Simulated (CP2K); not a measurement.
# AsH2 (SMILES [AsH2]) at UBLYP-D3(BJ)/DZVP-MOLOPT-SR-GTH (core potential)

Aim: the vertical ionisation energy of AsH2 at UBLYP-D3(BJ)/DZVP-MOLOPT-SR-GTH (core potential), from 2 runs. 

The results are computed with CP2K 2026.2.

2 further runs of the same task are left out: 2 set aside as unsound or not needed.

## Step 1: The system as given

The species is AsH2 (3 atoms), meant as a doublet with charge 0. As SMILES, `[AsH2]`. The coordinates come from a PBE0-D4/def2-TZVP relaxation.

Bond lengths: As1–H2 1.526 Å, As1–H3 1.526 Å. Angles: H2–As1–H3 90.7°.

## Step 2: A single-point energy at UBLYP-D3(BJ)/DZVP-MOLOPT-SR-GTH (core potential)

Input file molecule.inp:

```
&GLOBAL
    PROJECT_NAME molecule
    RUN_TYPE ENERGY
    PRINT_LEVEL MEDIUM
&END
&FORCE_EVAL
    METHOD Quickstep
    &DFT
        BASIS_SET_FILE_NAME BASIS_MOLOPT
        POTENTIAL_FILE_NAME GTH_POTENTIALS
        MULTIPLICITY 2
        UNRESTRICTED_KOHN_SHAM T
        &QS
            METHOD GPW
            EPS_DEFAULT 1.0E-10
        &END
        &MGRID
            CUTOFF 400
            REL_CUTOFF 50
            NGRIDS 4
        &END
        &POISSON
            PERIODIC NONE
            POISSON_SOLVER MULTIPOLE
        &END
        &SCF
            SCF_GUESS ATOMIC
            EPS_SCF 1.0E-05
            MAX_SCF 40
            &OT
                MINIMIZER DIIS
                PRECONDITIONER FULL_ALL
            &END
            &OUTER_SCF
                EPS_SCF 1.0E-05
                MAX_SCF 2
            &END
        &END
        &XC
            &XC_FUNCTIONAL BLYP
            &END
            &VDW_POTENTIAL
                POTENTIAL_TYPE PAIR_POTENTIAL
                &PAIR_POTENTIAL
                    TYPE DFTD3(BJ)
                    PARAMETER_FILE_NAME dftd3.dat
                    REFERENCE_FUNCTIONAL BLYP
                    R_CUTOFF 15
                &END
            &END
        &END
        &PRINT
            &MOMENTS
                PERIODIC F
                REFERENCE COM
                MAX_MOMENT 1
            &END
            &MO_CUBES
                NLUMO 2
                NHOMO -1
                WRITE_CUBE F
            &END
            &HIRSHFELD OFF
            &END
        &END
    &END
    &SUBSYS
        &CELL
            ABC 8.3 8.9 7.7
            PERIODIC NONE
        &END
        &COORD
            As    -0.573310     0.327430    -0.274790
            H      0.680410     0.795730     0.459110
            H     -0.107090    -1.123160    -0.184320
        &END
        &TOPOLOGY
            &CENTER_COORDINATES
            &END
        &END
        &KIND As
            BASIS_SET DZVP-MOLOPT-SR-GTH-q5
            POTENTIAL GTH-BLYP-q5
        &END
        &KIND H
            BASIS_SET DZVP-MOLOPT-SR-GTH-q1
            POTENTIAL GTH-BLYP-q1
        &END
    &END
&END
```

Command:

```bash
OMP_NUM_THREADS=1 cp2k.psmp molecule.inp > molecule.out
```

Output:

```text
CP2K| version string:                                       CP2K version 2026.2
[...]
 GLOBAL| Method name                                                        CP2K
[...]
 GLOBAL| Run type                                                         ENERGY
[...]
 DFT| Spin unrestricted (spin-polarized) Kohn-Sham calculation               UKS
 DFT| Multiplicity                                                             2
[...]
 DFT| Charge                                                                   0
[...]
 FUNCTIONAL| BECKE88:
 FUNCTIONAL| LYP:
[...]
 QS| Method:                                                                 GPW
[...]
 QS| Density cutoff [a.u.]:                                                200.0
[...]
 QS| Relative density cutoff [a.u.]:                                        25.0
[...]
                             - Atoms:                                          3
[...]
                             - Spherical basis functions:                     23
[...]
 Number of electrons:                                                          4
[...]
     1 OT DIIS     0.15E+00    0.8     0.09815377        -7.1795078275 -7.18E+00
[...]
    12 OT DIIS     0.15E+00    0.8     0.00000527        -7.3922021931 -9.58E-09
  *** SCF run converged in    12 steps ***
[...]
  Overlap energy of the core charge distribution:               0.00000078104520
  Self energy of the core charge distribution:                -16.38319752225215
  Core Hamiltonian energy:                                      3.94843704025215
  Hartree energy:                                               7.23324872799696
  Exchange-correlation energy:                                 -2.18866959078533
  Dispersion energy:                                           -0.00202162936534
  Total energy:                                                -7.39220219310851
[...]
                     Mulliken Population Analysis
 #  Atom  Element  Kind  Atomic population (alpha,beta) Net charge  Spin moment
       1     As       1         3.127216     2.106416    -0.233632     1.020800
       2     H        2         0.436231     0.446666     0.117104    -0.010435
       3     H        2         0.436553     0.446918     0.116529    -0.010365
 # Total charge and spin        4.000000     3.000000    -0.000000     1.000000
[...]
  Dipole moment [Debye]
    X=  0.2642363E+00 Y= -0.1445652E+00 Z=  0.1275514E+00  Total=      0.3270922
[...]
 HOMO - LUMO gap [eV] :    3.224077
 ENERGY| Total FORCE_EVAL ( QS ) energy [hartree]             -7.392202193108510
[...]
```

It took 12 s on 1 thread of Arm Neoverse V2, shared host; peak memory 0.64 GiB.

## Step 3: The singlet cation

Input file run.inp:

```
&GLOBAL
  PROJECT_NAME run
  RUN_TYPE ENERGY
  PRINT_LEVEL MEDIUM
&END GLOBAL
&FORCE_EVAL
  METHOD QUICKSTEP
  &DFT
    BASIS_SET_FILE_NAME BASIS_MOLOPT
    POTENTIAL_FILE_NAME GTH_POTENTIALS
    CHARGE 1
    MULTIPLICITY 1
    &QS
      METHOD GPW
      EPS_DEFAULT 1.0E-10
    &END QS
    &MGRID
      CUTOFF 400
      REL_CUTOFF 50
      NGRIDS 4
    &END MGRID
    &POISSON
      PERIODIC NONE
      POISSON_SOLVER MULTIPOLE
    &END POISSON
    &SCF
      SCF_GUESS ATOMIC
      EPS_SCF 1.0E-06
      MAX_SCF 150
      ADDED_MOS 10
      &DIAGONALIZATION
        ALGORITHM STANDARD
      &END DIAGONALIZATION
      &MIXING
        METHOD BROYDEN_MIXING
        ALPHA 0.3
        NBUFFER 8
      &END MIXING
    &END SCF
    &XC
      &XC_FUNCTIONAL BLYP
      &END XC_FUNCTIONAL
      &VDW_POTENTIAL
        POTENTIAL_TYPE PAIR_POTENTIAL
        &PAIR_POTENTIAL
          TYPE DFTD3(BJ)
          PARAMETER_FILE_NAME dftd3.dat
          REFERENCE_FUNCTIONAL BLYP
          R_CUTOFF 15
        &END PAIR_POTENTIAL
      &END VDW_POTENTIAL
    &END XC
    &PRINT
      &MOMENTS
        PERIODIC F
        REFERENCE COM
        MAX_MOMENT 1
      &END MOMENTS
      &MO ON
        ENERGIES T
        OCCUPATION_NUMBERS T
        NDIGITS 6
        &EACH
          QS_SCF 0
        &END EACH
        ADD_LAST NUMERIC
      &END MO
      &HIRSHFELD OFF
      &END HIRSHFELD
    &END PRINT
  &END DFT
  &SUBSYS
    &CELL
      ABC [angstrom] 8.3 8.9 7.7
      PERIODIC NONE
    &END CELL
    &COORD
      As     3.523140     4.941145     3.483050
      H      4.776860     5.409445     4.216950
      H      3.989360     3.490555     3.573520
    &END COORD
    &KIND As
      BASIS_SET DZVP-MOLOPT-SR-GTH-q5
      POTENTIAL GTH-BLYP-q5
    &END KIND
    &KIND H
      BASIS_SET DZVP-MOLOPT-SR-GTH-q1
      POTENTIAL GTH-BLYP-q1
    &END KIND
  &END SUBSYS
&END FORCE_EVAL
```

Command:

```bash
OMP_NUM_THREADS=1 cp2k.psmp run.inp > run.out
```

Output:

```text
CP2K| version string:                                       CP2K version 2026.2
[...]
 GLOBAL| Method name                                                        CP2K
[...]
 GLOBAL| Run type                                                         ENERGY
[...]
 DFT| Spin restricted Kohn-Sham (RKS) calculation                            RKS
 DFT| Multiplicity                                                             1
[...]
 DFT| Charge                                                                   1
[...]
 FUNCTIONAL| BECKE88:
 FUNCTIONAL| LYP:
[...]
 QS| Method:                                                                 GPW
[...]
 QS| Density cutoff [a.u.]:                                                200.0
[...]
 QS| Relative density cutoff [a.u.]:                                        25.0
[...]
                             - Atoms:                                          3
[...]
                             - Spherical basis functions:                     23
[...]
 Number of electrons:                                                          6
[...]
     1 NoMix/Diag. 0.30E+00    0.4     0.61936840        -6.6108557213 -6.61E+00
[...]
    16 Broy./Diag. 0.30E+00    0.5     0.00000057        -7.0512726918  4.57E-07
  *** SCF run converged in    16 steps ***
[...]
  Overlap energy of the core charge distribution:               0.00000078104520
  Self energy of the core charge distribution:                -16.38319752225215
  Core Hamiltonian energy:                                      3.60288748772880
  Hartree energy:                                               7.63237627923353
  Exchange-correlation energy:                                 -1.90131808815519
  Dispersion energy:                                           -0.00202162936534
  Total energy:                                                -7.05127269176515
[...]
                     Mulliken Population Analysis
 #  Atom  Element  Kind  Atomic population                           Net charge
       1     As       1          4.397920                              0.602080
       2     H        2          0.801109                              0.198891
       3     H        2          0.800971                              0.199029
 # Total charge                              6.000000                  1.000000
[...]
  Dipole moment [Debye]
    X=  0.8826421E+00 Y= -0.4933297E+00 Z=  0.4264183E+00  Total=      1.0973895
 ENERGY| Total FORCE_EVAL ( QS ) energy [hartree]             -7.051272691765154
[...]
```

Run time: 9 s. Hardware: 1 thread of Arm Neoverse V2, shared host; peak memory 0.84 GiB.

## Step 4: What came out

Level: UBLYP-D3(BJ)/DZVP-MOLOPT-SR-GTH (core potential).

```
                                          quantity         value
                        doublet AsH2: total energy   -7.39220 Eh
                       doublet AsH2: dipole moment        0.33 D
  doublet AsH2: HOMO energy (highest over α and β)      -5.34 eV
   doublet AsH2: LUMO energy (lowest over α and β)      -3.75 eV
                   doublet AsH2: dispersion energy  -5.31 kJ/mol
                                doublet AsH2: ⟨S²⟩         0.753
                      singlet cation: total energy   -7.05127 Eh
                       singlet cation: HOMO energy     -15.31 eV
                       singlet cation: LUMO energy     -13.11 eV
                     singlet cation: HOMO–LUMO gap       2.21 eV
                 singlet cation: dispersion energy  -5.31 kJ/mol
vertical ionisation energy (to the singlet cation)      9.277 eV
```

**Reading.** The vertical ionisation energy comes to 9.28 eV (214 kcal/mol). Only the singlet of the ionised species was computed; a triplet could lie lower.
